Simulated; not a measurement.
# Sc2Pt: from a guess to a relaxed structure, part 2 of 3

Where does this trial cell of Sc2Pt go when cell and atoms are let free?

DFT PBE, scalar-relativistic, plane waves, PAW. Earlier steps stand in the parts before.

### Step 3. Rough relaxation on the coarse mesh

input.yaml: that of step 2 with these lines changed.

```diff
@@ -22 +22,6 @@
   eigenvalues: true
+relax:
+  adjacent_minimum: "off"
+  f_tol: 0.04
+  max_steps: 70
+  cell: { stress_tol: 0.4 }
```

The run is started by

```bash
> dft run input.yaml --threads 1 --pin off --max-ram 2560MiB --backend cpu --events-out ev --progress --plain --runs-dir out
```

What it wrote:

```text
Warning: RAYON_NUM_THREADS=1 ignored (pool sized by the plan → 1); use --threads N
Engine: dft, aarch64-unknown-linux-gnu
Pseudopotentials: kind: paw
Pseudopotential: Sc, paw, valence charge 11, recommended cutoff 420 eV (normal), Sc.paw
Pseudopotential: Pt, paw, valence charge 18, recommended cutoff 420 eV (normal), Pt.paw
Functional definition: PBE
  parameter kappa = 0.804
  parameter beta = 0.06672455060314922
  exchange = pbe_x(kappa = kappa, mu = beta*pi^2/3)
  correlation = pbe_c(beta = beta)
Crystal: 3 atoms, lattice volume = 55.971 Å³
Basis set: ecut = 420 eV, 1105 PW (Γ), exchange–correlation on 48×48×72 points (8 copies of the dense FFT grid, shifted against one another)
Bands: 24, of which v1, the nominal top of the filled ones, is band 20 counted from 1 (19 counted from 0)
Symmetry: 16 space group operations
Space group: P4/mmm (ITA 123), of the structure as read, at distance tolerance 3.8e-5 Å
k-points: 30 of 144
Non-local potential: Sc, projectors of the file, l = 0: 3, l = 1: 2, l = 2: 3, l = 3: 1
Non-local potential: Pt, projectors of the file, l = 0: 3, l = 1: 2, l = 2: 2, l = 3: 1
PAW form: soft (Blöchl's): semilocal exchange-correlation on the pseudo side does not see the compensation charge
PAW one-centre angular grid: Sc, 590 points (default); XC on 64 Gauss nodes
PAW one-centre angular grid: Pt, 590 points (default); XC on 64 Gauss nodes
Initial density: superposition of atomic densities (neutral atoms: chi_scale 0, normalization atom), corrected by the library's trained network
Initial wavefunctions: pseudopotential atomic-orbital guess
Functional: x = pbe(κ = 0.804, μ = 0.2195149727645171), c = pbe(β = 0.06672455060314922)
SCF iter   1: F=—  HF=-16794.489833 eV  |F-HF|=—  |Δ(HF+E_count)|=         —  Δρ=1.28e-2  dr2=3.17e-1  ethr=1.77e-3  ⟨swp⟩=4.0  Hψ=2541  notcnv=0
preconditioner: auto → Kerker (q_TF=auto, 2.580 Å⁻¹)  [metal: Δε(μ)=0.023 eV  Ē_g=5.535 eV  σ=0.100 eV  W_gap=0.13  n_scr=16 (ndim 8)  ℏωp=19.9 eV  f_vac=0.000  D(μ)=2.78/eV (n_scr^D=28)]
SCF iter   2: F=—  HF=-16794.448189 eV  |F-HF|=—  |Δ(HF+E_count)|=   4.16e-2  Δρ=6.04e-3  dr2=6.00e-2  ethr=7.91e-4  ⟨swp⟩=2.0  Hψ=1062  notcnv=0
SCF iter   3: F=—  HF=-16794.436875 eV  |F-HF|=—  |Δ(HF+E_count)|=   1.13e-2  Δρ=2.51e-3  dr2=1.03e-2  ethr=1.50e-4  ⟨swp⟩=2.0  Hψ=848  notcnv=0
SCF iter   4: F=—  HF=-16794.434588 eV  |F-HF|=—  |Δ(HF+E_count)|=   2.29e-3  Δρ=7.52e-4  dr2=5.64e-4  ethr=2.57e-5  ⟨swp⟩=2.0  Hψ=788  notcnv=0
SCF iter   5: F=—  HF=-16794.434506 eV  |F-HF|=—  |Δ(HF+E_count)|=   8.16e-5  Δρ=3.47e-4  dr2=1.05e-4  ethr=1.41e-6  ⟨swp⟩=2.0  Hψ=944  notcnv=0
SCF iter   6: F=—  HF=-16794.434494 eV  |F-HF|=—  |Δ(HF+E_count)|=   1.19e-5  Δρ=8.53e-5  dr2=3.31e-6  ethr=2.63e-7  ⟨swp⟩=2.0  Hψ=938  notcnv=0
SCF iter   7: F=—  HF=-16794.434406 eV  |F-HF|=—  |Δ(HF+E_count)|=   8.82e-5  Δρ=1.86e-5  dr2=2.99e-7  ethr=8.28e-9  ⟨swp⟩=2.1  Hψ=990  notcnv=0
SCF iter   8: F=-16794.434406 eV  HF=-16794.434406 eV  |F-HF|=9.01e-9  |Δ(HF+E_count)|=   1.35e-8  Δρ=4.13e-6  dr2=1.55e-8  ethr=2.50e-10  ⟨swp⟩=4.8  Hψ=2537  notcnv=0
SCF 1 converged in 8 iterations: F = -16794.434406 eV  dr2 = 1.55e-8
relax step   1: F+E_penalty+E_count = -16794.43440597 eV  Δ(F+E_penalty+E_count) = +0.000e0 eV  max|allowed force component| = 4.602e-31 eV/Å  Δτ_max = 0.0000 Å  P = +39.700 GPa  Ω = 55.971 Å³  (8 SCF iters, dr2 threshold 1.00e-7 eV, accepted)
Crystal: 3 atoms, lattice volume = 63.441 Å³
Basis set: ecut = 420 eV, 1253 PW (Γ), exchange–correlation on 48×48×72 points (8 copies of the dense FFT grid, shifted against one another)
Initial density: handed on by an earlier stage of this run
Initial wavefunctions: those handed on with the density
iter 1 solved again at ethr=1.06e-3 eV; its pass at ethr=3.10e-3 eV (dr2=4.24e-1 eV) is discarded
SCF iter   1: F=—  HF=-16795.864048 eV  |F-HF|=—  |Δ(HF+E_count)|=         —  Δρ=1.90e-2  dr2=4.31e-1  ethr=1.06e-3  ⟨swp⟩=1.0  Hψ=4123  notcnv=0
preconditioner: auto → Kerker (q_TF=auto, 2.526 Å⁻¹)  [metal: Δε(μ)=0.045 eV  Ē_g=5.065 eV  σ=0.100 eV  W_gap=0.24  n_scr=16 (ndim 8)  ℏωp=18.6 eV  f_vac=0.000  D(μ)=3.33/eV (n_scr^D=36)]
SCF iter   2: F=—  HF=-16795.781052 eV  |F-HF|=—  |Δ(HF+E_count)|=   8.30e-2  Δρ=5.87e-3  dr2=1.76e-2  ethr=1.06e-3  ⟨swp⟩=2.2  Hψ=1075  notcnv=0
SCF iter   3: F=—  HF=-16795.778552 eV  |F-HF|=—  |Δ(HF+E_count)|=   2.50e-3  Δρ=3.04e-3  dr2=4.33e-3  ethr=4.41e-5  ⟨swp⟩=1.1  Hψ=963  notcnv=0
SCF iter   4: F=—  HF=-16795.777630 eV  |F-HF|=—  |Δ(HF+E_count)|=   9.21e-4  Δρ=4.04e-4  dr2=1.83e-4  ethr=1.08e-5  ⟨swp⟩=2.1  Hψ=1291  notcnv=0
SCF iter   5: F=—  HF=-16795.777509 eV  |F-HF|=—  |Δ(HF+E_count)|=   1.21e-4  Δρ=2.25e-4  dr2=5.80e-5  ethr=4.58e-7  ⟨swp⟩=2.2  Hψ=996  notcnv=0
SCF iter   6: F=—  HF=-16795.777504 eV  |F-HF|=—  |Δ(HF+E_count)|=   5.19e-6  Δρ=5.91e-5  dr2=3.47e-6  ethr=1.45e-7  ⟨swp⟩=1.9  Hψ=802  notcnv=0
SCF iter   7: F=-16795.777504 eV  HF=-16795.777504 eV  |F-HF|=8.26e-8  |Δ(HF+E_count)|=   5.50e-8  Δρ=1.56e-5  dr2=2.18e-7  ethr=7.50e-10  ⟨swp⟩=3.4  Hψ=2933  notcnv=0
SCF 2 converged in 7 iterations: F = -16795.777504 eV  dr2 = 2.18e-7
relax step   2: F+E_penalty+E_count = -16795.77750412 eV  Δ(F+E_penalty+E_count) = -1.343e0 eV  max|allowed force component| = 5.506e-28 eV/Å  Δτ_max = 0.0000 Å  P = +16.988 GPa  Ω = 63.441 Å³  energy of the carried Pulay correction = -2.405e-3 eV  (7 SCF iters, dr2 threshold 3.00e-7 eV, accepted)
Crystal: 3 atoms, lattice volume = 70.314 Å³
Basis set: ecut = 420 eV, 1393 PW (Γ), exchange–correlation on 48×48×72 points (8 copies of the dense FFT grid, shifted against one another)
iter 1 solved again at ethr=8.22e-4 eV; its pass at ethr=3.10e-3 eV (dr2=3.29e-1 eV) is discarded
SCF iter   1: F=—  HF=-16796.343385 eV  |F-HF|=—  |Δ(HF+E_count)|=         —  Δρ=1.56e-2  dr2=3.39e-1  ethr=8.22e-4  ⟨swp⟩=1.0  Hψ=3986  notcnv=0
preconditioner: auto → Kerker (q_TF=auto, 2.483 Å⁻¹)  [metal: Δε(μ)=0.107 eV  Ē_g=4.595 eV  σ=0.100 eV  W_gap=0.47  n_scr=20 (ndim 8)  ℏωp=17.7 eV  f_vac=0.000  D(μ)=3.27/eV (n_scr^D=28)]
SCF iter   2: F=—  HF=-16796.281888 eV  |F-HF|=—  |Δ(HF+E_count)|=   6.15e-2  Δρ=4.72e-3  dr2=1.07e-2  ethr=8.22e-4  ⟨swp⟩=2.3  Hψ=1083  notcnv=0
SCF iter   3: F=—  HF=-16796.280754 eV  |F-HF|=—  |Δ(HF+E_count)|=   1.13e-3  Δρ=2.52e-3  dr2=3.51e-3  ethr=2.68e-5  ⟨swp⟩=1.1  Hψ=967  notcnv=0
SCF iter   4: F=—  HF=-16796.280103 eV  |F-HF|=—  |Δ(HF+E_count)|=   6.51e-4  Δρ=3.84e-4  dr2=2.04e-4  ethr=8.77e-6  ⟨swp⟩=2.0  Hψ=1291  notcnv=0
SCF iter   5: F=—  HF=-16796.280254 eV  |F-HF|=—  |Δ(HF+E_count)|=   1.52e-4  Δρ=1.95e-4  dr2=4.60e-5  ethr=5.11e-7  ⟨swp⟩=2.1  Hψ=917  notcnv=0
SCF iter   6: F=—  HF=-16796.280252 eV  |F-HF|=—  |Δ(HF+E_count)|=   2.62e-6  Δρ=5.69e-5  dr2=4.31e-6  ethr=1.15e-7  ⟨swp⟩=1.9  Hψ=813  notcnv=0
SCF iter   7: F=-16796.280251 eV  HF=-16796.280251 eV  |F-HF|=9.12e-9  |Δ(HF+E_count)|=   2.75e-7  Δρ=1.17e-5  dr2=8.34e-8  ethr=7.50e-10  ⟨swp⟩=3.4  Hψ=2547  notcnv=0
SCF 3 converged in 7 iterations: F = -16796.280251 eV  dr2 = 8.34e-8
relax step   3: F+E_penalty+E_count = -16796.28025129 eV  Δ(F+E_penalty+E_count) = -5.027e-1 eV  max|allowed force component| = 5.601e-29 eV/Å  Δτ_max = 0.0000 Å  P = +4.404 GPa  Ω = 70.314 Å³  energy of the carried Pulay correction = -4.365e-3 eV  (7 SCF iters, dr2 threshold 3.00e-7 eV, accepted)
Crystal: 3 atoms, lattice volume = 73.163 Å³
Basis set: ecut = 420 eV, 1449 PW (Γ), exchange–correlation on 48×48×72 points (8 copies of the dense FFT grid, shifted against one another)
iter 1 solved again at ethr=1.38e-4 eV; its pass at ethr=3.10e-3 eV (dr2=5.51e-2 eV) is discarded
SCF iter   1: F=—  HF=-16796.356796 eV  |F-HF|=—  |Δ(HF+E_count)|=         —  Δρ=6.25e-3  dr2=5.65e-2  ethr=1.38e-4  ⟨swp⟩=1.1  Hψ=3882  notcnv=0
preconditioner: auto → Kerker (q_TF=auto, 2.467 Å⁻¹)  [metal: Δε(μ)=0.069 eV  Ē_g=4.313 eV  σ=0.100 eV  W_gap=0.36  n_scr=20 (ndim 8)  ℏωp=17.4 eV  f_vac=0.000  D(μ)=3.79/eV (n_scr^D=36)]
SCF iter   2: F=—  HF=-16796.347205 eV  |F-HF|=—  |Δ(HF+E_count)|=   9.59e-3  Δρ=1.92e-3  dr2=1.56e-3  ethr=1.38e-4  ⟨swp⟩=2.0  Hψ=1036  notcnv=0
SCF iter   3: F=—  HF=-16796.347099 eV  |F-HF|=—  |Δ(HF+E_count)|=   1.06e-4  Δρ=1.00e-3  dr2=5.46e-4  ethr=3.90e-6  ⟨swp⟩=1.6  Hψ=1053  notcnv=0
SCF iter   4: F=—  HF=-16796.347020 eV  |F-HF|=—  |Δ(HF+E_count)|=   7.86e-5  Δρ=2.30e-4  dr2=6.13e-5  ethr=1.36e-6  ⟨swp⟩=2.2  Hψ=1297  notcnv=0
SCF iter   5: F=—  HF=-16796.347367 eV  |F-HF|=—  |Δ(HF+E_count)|=   3.47e-4  Δρ=8.09e-5  dr2=8.76e-6  ethr=1.53e-7  ⟨swp⟩=2.2  Hψ=1011  notcnv=0
SCF iter   6: F=—  HF=-16796.347366 eV  |F-HF|=—  |Δ(HF+E_count)|=   3.91e-7  Δρ=2.31e-5  dr2=7.84e-7  ethr=2.19e-8  ⟨swp⟩=2.1  Hψ=885  notcnv=0
SCF iter   7: F=-16796.347366 eV  HF=-16796.347366 eV  |F-HF|=4.24e-9  |Δ(HF+E_count)|=   2.76e-8  Δρ=4.96e-6  dr2=2.20e-8  ethr=7.50e-10  ⟨swp⟩=5.4  Hψ=2676  notcnv=0
SCF 4 converged in 7 iterations: F = -16796.347366 eV  dr2 = 2.20e-8
relax step   4: F+E_penalty+E_count = -16796.34736625 eV  Δ(F+E_penalty+E_count) = -6.711e-2 eV  max|allowed force component| = 4.945e-29 eV/Å  Δτ_max = 0.0000 Å  P = +0.597 GPa  Ω = 73.163 Å³  energy of the carried Pulay correction = -5.114e-3 eV  (7 SCF iters, dr2 threshold 3.00e-7 eV, accepted)
Crystal: 3 atoms, lattice volume = 73.646 Å³
Basis set: ecut = 420 eV, 1465 PW (Γ), exchange–correlation on 48×48×72 points (8 copies of the dense FFT grid, shifted against one another)
iter 1 solved again at ethr=1.51e-5 eV; its pass at ethr=3.10e-3 eV (dr2=6.05e-3 eV) is discarded
SCF iter   1: F=—  HF=-16796.360459 eV  |F-HF|=—  |Δ(HF+E_count)|=         —  Δρ=2.34e-3  dr2=6.04e-3  ethr=1.51e-5  ⟨swp⟩=1.3  Hψ=3989  notcnv=0
preconditioner: auto → Kerker (q_TF=auto, 2.464 Å⁻¹)  [metal: Δε(μ)=0.025 eV  Ē_g=4.239 eV  σ=0.100 eV  W_gap=0.14  n_scr=20 (ndim 8)  ℏωp=17.3 eV  f_vac=0.000  D(μ)=4.32/eV (n_scr^D=36)]
SCF iter   2: F=—  HF=-16796.359523 eV  |F-HF|=—  |Δ(HF+E_count)|=   9.36e-4  Δρ=8.57e-4  dr2=3.51e-4  ethr=1.51e-5  ⟨swp⟩=2.0  Hψ=935  notcnv=0
SCF iter   3: F=—  HF=-16796.359491 eV  |F-HF|=—  |Δ(HF+E_count)|=   3.22e-5  Δρ=4.38e-4  dr2=1.36e-4  ethr=8.77e-7  ⟨swp⟩=1.1  Hψ=742  notcnv=0
SCF iter   4: F=—  HF=-16796.359906 eV  |F-HF|=—  |Δ(HF+E_count)|=   4.15e-4  Δρ=9.98e-5  dr2=1.22e-5  ethr=3.40e-7  ⟨swp⟩=2.6  Hψ=1227  notcnv=0
SCF iter   5: F=—  HF=-16796.359906 eV  |F-HF|=—  |Δ(HF+E_count)|=   4.78e-7  Δρ=5.74e-5  dr2=3.51e-6  ethr=3.05e-8  ⟨swp⟩=2.0  Hψ=873  notcnv=0
SCF iter   6: F=-16796.359906 eV  HF=-16796.359906 eV  |F-HF|=1.19e-7  |Δ(HF+E_count)|=   2.76e-7  Δρ=1.53e-5  dr2=2.49e-7  ethr=7.50e-10  ⟨swp⟩=3.5  Hψ=2891  notcnv=0
SCF 5 converged in 6 iterations: F = -16796.359906 eV  dr2 = 2.49e-7
relax step   5: F+E_penalty+E_count = -16796.35990592 eV  Δ(F+E_penalty+E_count) = -1.254e-2 eV  max|allowed force component| = 1.262e-29 eV/Å  Δτ_max = 0.0000 Å  P = +0.003 GPa  Ω = 73.646 Å³  energy of the carried Pulay correction = -5.232e-3 eV  (6 SCF iters, dr2 threshold 3.00e-7 eV, accepted)
Basis set: ecut = 420 eV, 1465 PW (Γ), exchange–correlation on 54×54×72 points (8 copies of the dense FFT grid, shifted against one another)
Initial wavefunctions: pseudopotential atomic-orbital guess (no wavefunctions were taken with the density)
iter 1 solved again at ethr=3.24e-7 eV; its pass at ethr=3.10e-3 eV (dr2=1.30e-4 eV) is discarded
SCF iter   1: F=—  HF=-16796.375694 eV  |F-HF|=—  |Δ(HF+E_count)|=         —  Δρ=9.41e-4  dr2=9.18e-5  ethr=3.24e-7  ⟨swp⟩=3.0  Hψ=4298  notcnv=0
preconditioner: auto → Kerker (q_TF=auto, 2.464 Å⁻¹)  [metal: Δε(μ)=0.037 eV  Ē_g=4.226 eV  σ=0.100 eV  W_gap=0.21  n_scr=20 (ndim 8)  ℏωp=17.3 eV  f_vac=0.000  D(μ)=4.35/eV (n_scr^D=36)]
SCF iter   2: F=—  HF=-16796.376299 eV  |F-HF|=—  |Δ(HF+E_count)|=   6.04e-4  Δρ=4.79e-4  dr2=1.97e-5  ethr=2.29e-7  ⟨swp⟩=2.0  Hψ=892  notcnv=0
SCF iter   3: F=—  HF=-16796.376517 eV  |F-HF|=—  |Δ(HF+E_count)|=   2.18e-4  Δρ=1.19e-4  dr2=3.26e-6  ethr=4.93e-8  ⟨swp⟩=2.0  Hψ=940  notcnv=0
SCF iter   4: F=—  HF=-16796.376525 eV  |F-HF|=—  |Δ(HF+E_count)|=   7.93e-6  Δρ=1.44e-5  dr2=7.72e-8  ethr=8.14e-9  ⟨swp⟩=2.1  Hψ=1013  notcnv=0
SCF iter   5: F=—  HF=-16796.376525 eV  |F-HF|=—  |Δ(HF+E_count)|=   1.71e-8  Δρ=3.74e-6  dr2=1.93e-8  ethr=1.93e-10  ⟨swp⟩=2.0  Hψ=1227  notcnv=0
SCF iter   6: F=—  HF=-16796.376525 eV  |F-HF|=—  |Δ(HF+E_count)|=   2.22e-9  Δρ=1.31e-6  dr2=2.47e-9  ethr=4.83e-11  ⟨swp⟩=2.0  Hψ=879  notcnv=0
SCF iter   7: F=-16796.376525 eV  HF=-16796.376525 eV  |F-HF|=7.39e-10  |Δ(HF+E_count)|=  2.87e-10  Δρ=8.23e-7  dr2=9.62e-10  ethr=4.80e-12  ⟨swp⟩=3.9  Hψ=2135  notcnv=0
SCF 6 converged in 7 iterations: F = -16796.376525 eV  dr2 = 9.62e-10
relax step   6: F+E_penalty+E_count = -16796.37652506 eV  Δ(F+E_penalty+E_count) = -1.662e-2 eV  max|allowed force component| = 3.287e-31 eV/Å  Δτ_max = 0.0000 Å  P = +0.460 GPa  Ω = 73.646 Å³  stress off target by 6.86e-1 GPa  SCF on the basis re-selected at this cell (its energy is not comparable with the rows above)  (7 SCF iters)
basis re-selected at this cell: Δ(F+E_penalty+E_count) = -1.662e-2 eV, ΔP = +0.457 GPa vs the last step (what re-selecting the basis moved, of the pressure what is left beyond the Pulay correction that the steps carried, after the strain that the cell walked since its last selection, with what the two solves' SCF thresholds leave and, on support functions, any second-order correction that the steps lacked; it is no measure of the basis error at this ecutwfc). The dense FFT grid was sized anew with the basis: this SCF ran on 27×27×36 points, the steps before it on 24×24×36, so part of this shift can come from that change (see relax.cell in the input reference). This SCF's stress stands 6.86e-1 GPa from its target on what of the cell is left free (relax.cell.stress_tol is 4.00e-1 GPa) and its largest allowed force component is 3.29e-31 eV/Å (relax.f_tol is 4.00e-2 eV/Å): not within both, so this SCF does not close the relaxation
Crystal: 3 atoms, lattice volume = 74.096 Å³
iter 1 solved again at ethr=4.36e-6 eV; its pass at ethr=3.10e-3 eV (dr2=1.74e-3 eV) is discarded
SCF iter   1: F=—  HF=-16796.378193 eV  |F-HF|=—  |Δ(HF+E_count)|=         —  Δρ=1.14e-3  dr2=1.78e-3  ethr=4.36e-6  ⟨swp⟩=2.0  Hψ=3876  notcnv=0
preconditioner: auto → Kerker (q_TF=auto, 2.462 Å⁻¹)  [metal: Δε(μ)=0.013 eV  Ē_g=4.214 eV  σ=0.100 eV  W_gap=0.07  n_scr=20 (ndim 8)  ℏωp=17.3 eV  f_vac=0.000  D(μ)=4.42/eV (n_scr^D=36)]
SCF iter   2: F=—  HF=-16796.377903 eV  |F-HF|=—  |Δ(HF+E_count)|=   2.90e-4  Δρ=3.53e-4  dr2=5.57e-5  ethr=4.36e-6  ⟨swp⟩=2.0  Hψ=940  notcnv=0
SCF iter   3: F=—  HF=-16796.377876 eV  |F-HF|=—  |Δ(HF+E_count)|=   2.62e-5  Δρ=1.84e-4  dr2=1.97e-5  ethr=1.39e-7  ⟨swp⟩=2.4  Hψ=1194  notcnv=0
SCF iter   4: F=—  HF=-16796.377875 eV  |F-HF|=—  |Δ(HF+E_count)|=   1.36e-6  Δρ=4.70e-5  dr2=2.94e-6  ethr=4.93e-8  ⟨swp⟩=2.5  Hψ=1262  notcnv=0
SCF iter   5: F=—  HF=-16796.377875 eV  |F-HF|=—  |Δ(HF+E_count)|=   1.28e-7  Δρ=1.95e-5  dr2=3.73e-7  ethr=7.34e-9  ⟨swp⟩=1.9  Hψ=826  notcnv=0
SCF iter   6: F=-16796.377875 eV  HF=-16796.377875 eV  |F-HF|=1.51e-8  |Δ(HF+E_count)|=   1.26e-8  Δρ=4.52e-6  dr2=3.00e-8  ethr=7.50e-10  ⟨swp⟩=4.8  Hψ=2627  notcnv=0
SCF 7 converged in 6 iterations: F = -16796.377875 eV  dr2 = 3.00e-8
relax step   7: F+E_penalty+E_count = -16796.37787490 eV  Δ(F+E_penalty+E_count) = -1.350e-3 eV  max|allowed force component| = 4.076e-30 eV/Å  Δτ_max = 0.0000 Å  P = +0.006 GPa  Ω = 74.096 Å³  energy of the carried Pulay correction = -9.356e-5 eV  (6 SCF iters, dr2 threshold 3.00e-7 eV, accepted)
iter 1 solved again at ethr=6.77e-8 eV; its pass at ethr=3.10e-3 eV (dr2=2.71e-5 eV) is discarded
SCF iter   1: F=—  HF=-16796.377979 eV  |F-HF|=—  |Δ(HF+E_count)|=         —  Δρ=3.79e-5  dr2=7.94e-8  ethr=6.77e-8  ⟨swp⟩=3.0  Hψ=4418  notcnv=0
preconditioner: auto → Kerker (q_TF=auto, 2.462 Å⁻¹)  [metal: Δε(μ)=0.031 eV  Ē_g=4.212 eV  σ=0.100 eV  W_gap=0.17  n_scr=20 (ndim 8)  ℏωp=17.3 eV  f_vac=0.000  D(μ)=4.44/eV (n_scr^D=36)]
SCF iter   2: F=—  HF=-16796.377962 eV  |F-HF|=—  |Δ(HF+E_count)|=   1.68e-5  Δρ=1.93e-5  dr2=1.70e-8  ethr=1.99e-10  ⟨swp⟩=2.0  Hψ=1270  notcnv=0
SCF iter   3: F=—  HF=-16796.377964 eV  |F-HF|=—  |Δ(HF+E_count)|=   1.43e-6  Δρ=5.73e-6  dr2=5.54e-9  ethr=4.24e-11  ⟨swp⟩=2.4  Hψ=1036  notcnv=0
SCF iter   4: F=-16796.377964 eV  HF=-16796.377964 eV  |F-HF|=5.38e-10  |Δ(HF+E_count)|=   1.25e-7  Δρ=8.36e-7  dr2=7.49e-10  ethr=4.80e-12  ⟨swp⟩=4.0  Hψ=2209  notcnv=0
SCF 8 converged in 4 iterations: F = -16796.377964 eV  dr2 = 7.49e-10
relax step   8: F+E_penalty+E_count = -16796.37796366 eV  Δ(F+E_penalty+E_count) = -8.876e-5 eV  max|allowed force component| = 4.733e-30 eV/Å  Δτ_max = 0.0000 Å  P = +0.005 GPa  Ω = 74.096 Å³  stress off target by 8.81e-2 GPa  SCF on the basis re-selected at this cell (its energy is not comparable with the rows above)  (4 SCF iters)
basis re-selected at this cell: Δ(F+E_penalty+E_count) = -8.876e-5 eV, ΔP = -0.001 GPa vs the last step (what re-selecting the basis moved, of the pressure what is left beyond the Pulay correction that the steps carried, after the strain that the cell walked since its last selection, with what the two solves' SCF thresholds leave and, on support functions, any second-order correction that the steps lacked; it is no measure of the basis error at this ecutwfc). This SCF's stress stands 8.81e-2 GPa from its target on what of the cell is left free (relax.cell.stress_tol is 4.00e-1 GPa) and its largest allowed force component is 4.73e-30 eV/Å (relax.f_tol is 4.00e-2 eV/Å): within both
SCF converged after 4 iterations
Free energy (F): -16796.377964 eV
Harris-Foulkes:  -16796.377964 eV  (|F-HF|=5.38e-10)
Internal energy: -16796.355787 eV  (E = F + TS)
E sigma→0 (E₀):  -16796.366875 eV
Entropy (-TS):   -0.022177 eV (-7.392 meV/atom)
Fermi energy:    10.815140 eV
--- Per-component energies (eV) ---
  E_band       = -682.531317
  E_kinetic    = 1160.253106
  E_local      = -4617.278665  (includes V_loc(G=0)·N_el)
  E_nonlocal   = 363.208706
  E_hartree    = 1747.779434
  E_xc         = -471.089945
  E_vxc        = -561.856102  (∫ρ·V_xc dr)
  E_paw        = -11365.171201  (= ΣΔE_a)
  E_vpaw       = -522.417445  (= ΣTr[D̂ρ^β])
  E_aug_tail   = 0.000221  (compensation charges beyond the density's cutoff)
  E_ewald      = -3614.057444
  E_smearing   = -0.022177  (= −TS)
  E_closure    = -0.000000  (closes the sum)
  Σ components = -16796.377964   (vs F -16796.377964, Δ=0.00e0)
--- Forces (eV/Å), atoms counted from 1 ---
  atom   1  Sc    -0.00000000     0.00000000     0.00000000
  atom   2  Sc     0.00000000     0.00000000     0.00000000
  atom   3  Pt     0.00000000    -0.00000000     0.00000000
  max |Σ_I F_I| component: 4.73e-30 eV/Å
--- Stress (GPa, compression-positive) ---
        0.051354       0.000000       0.000000
        0.000000       0.051354       0.000000
        0.000000       0.000000      -0.088091
  P = ⅓ Tr σ = 0.0049 GPa (0.049 kbar)
--- Band table (eV; the first three rows and the last of 30) ---
  k-point 0: bands = ["-88.0105", "-42.3286", "-42.2110", "-42.2110", "-39.5486", "-39.1992", "-18.1681", "-18.1681", "-18.0894", "-17.8452", "-17.7707", "-17.7707", "4.1982", "5.9168", "6.0804", "6.4362", "7.0141", "7.0141", "9.0451", "10.9388", "11.1952", "12.7511", "12.8942", "12.8942"]
  k-point 1: bands = ["-88.0105", "-42.3323", "-42.2110", "-42.2110", "-39.5427", "-39.1993", "-18.1681", "-18.1681", "-18.1039", "-17.8502", "-17.7712", "-17.7712", "4.4915", "5.9382", "6.3874", "6.4406", "7.1429", "7.1429", "8.4509", "10.9690", "11.1105", "12.4362", "12.4362", "12.7315"]
  k-point 2: bands = ["-88.0105", "-42.3360", "-42.2110", "-42.2110", "-39.5367", "-39.1993", "-18.1681", "-18.1681", "-18.1189", "-17.8547", "-17.7716", "-17.7716", "4.8133", "5.9600", "6.4450", "7.1387", "7.2860", "7.2860", "7.4316", "11.0265", "11.1704", "11.9283", "11.9283", "12.3661"]
  k-point 29: bands = ["-88.0103", "-42.3351", "-42.2165", "-42.2165", "-39.5315", "-39.1936", "-18.2069", "-18.2069", "-18.1101", "-17.8461", "-17.8131", "-17.8131", "6.4842", "6.5543", "6.5543", "7.1059", "7.7960", "8.1941", "10.0309", "10.0309", "10.3197", "11.2264", "12.4032", "12.4032"]
--- Relaxed structure (6 steps of the walk, 6 accepted, 2 SCFs on fresh bases) ---
  F+E_penalty+E_count = -16796.37796366 eV   max|allowed force component| = 4.733e-30 eV/Å   (the final SCF, on the basis selected at the relaxed cell)
  cell:  # Å, volume = 74.0958 Å³
    - [3.7753585230642637, -4.52504306906467e-33, 0.0]
    - [-4.52504306906467e-33, 3.7753585230642637, 0.0]
    - [0.0, 0.0, 5.198487258566761]
  atoms:
    - { symbol: Sc, position: [1.5654939264751404e-34, -1.4464621457325647e-35, 0.0] }
    - { symbol: Sc, position: [0.5, 0.5, 0.5] }
    - { symbol: Pt, position: [1.169976933501392e-34, 1.8080776821657058e-35, 0.5] }
```

Wall time 24 s (1 thread of Arm Neoverse V1, shared host); peak memory 0.36 GiB.

Relaxation path:

| step | E - E(step 1) (eV/cell) | largest force component (eV/Å) | pressure (GPa) | volume (Å³) |
| --- | --- | --- | --- | --- |
| 1 | 0.0000 | 0.0000 | 39.70 | 55.97 |
| 2 | -1.3431 | 0.0000 | 16.99 | 63.44 |
| 3 | -1.8458 | 0.0000 | 4.40 | 70.31 |
| 4 | -1.9130 | 0.0000 | 0.60 | 73.16 |
| 5 | -1.9255 | 0.0000 | 0.00 | 73.65 |
| 6 | -1.9421 | 0.0000 | 0.46 | 73.65 |
| 7 | -1.9435 | 0.0000 | 0.01 | 74.10 |
| 8 | -1.9436 | 0.0000 | 0.00 | 74.10 |

Step 1 is the start. Steps 6, 8 each repeat the geometry before them on a plane-wave basis chosen anew, so the energy can jump there without any move.

|  | before | after | change |
| --- | --- | --- | --- |
| a (Å) | 3.329 | 3.775 | +13.4 % |
| b (Å) | 3.329 | 3.775 | +13.4 % |
| c (Å) | 5.051 | 5.198 | +2.9 % |
| volume (Å³/atom) | 18.66 | 24.70 | +32.4 % |
| shortest distance (Å) | 2.354 | 2.599 | +10.4 % |
| space group (0.01 Å) | P4/mmm | P4/mmm | same |

Forces and stress were held to the start's 16 operations: a distortion of lower symmetry was not tested.

[end of part 2 of 3]
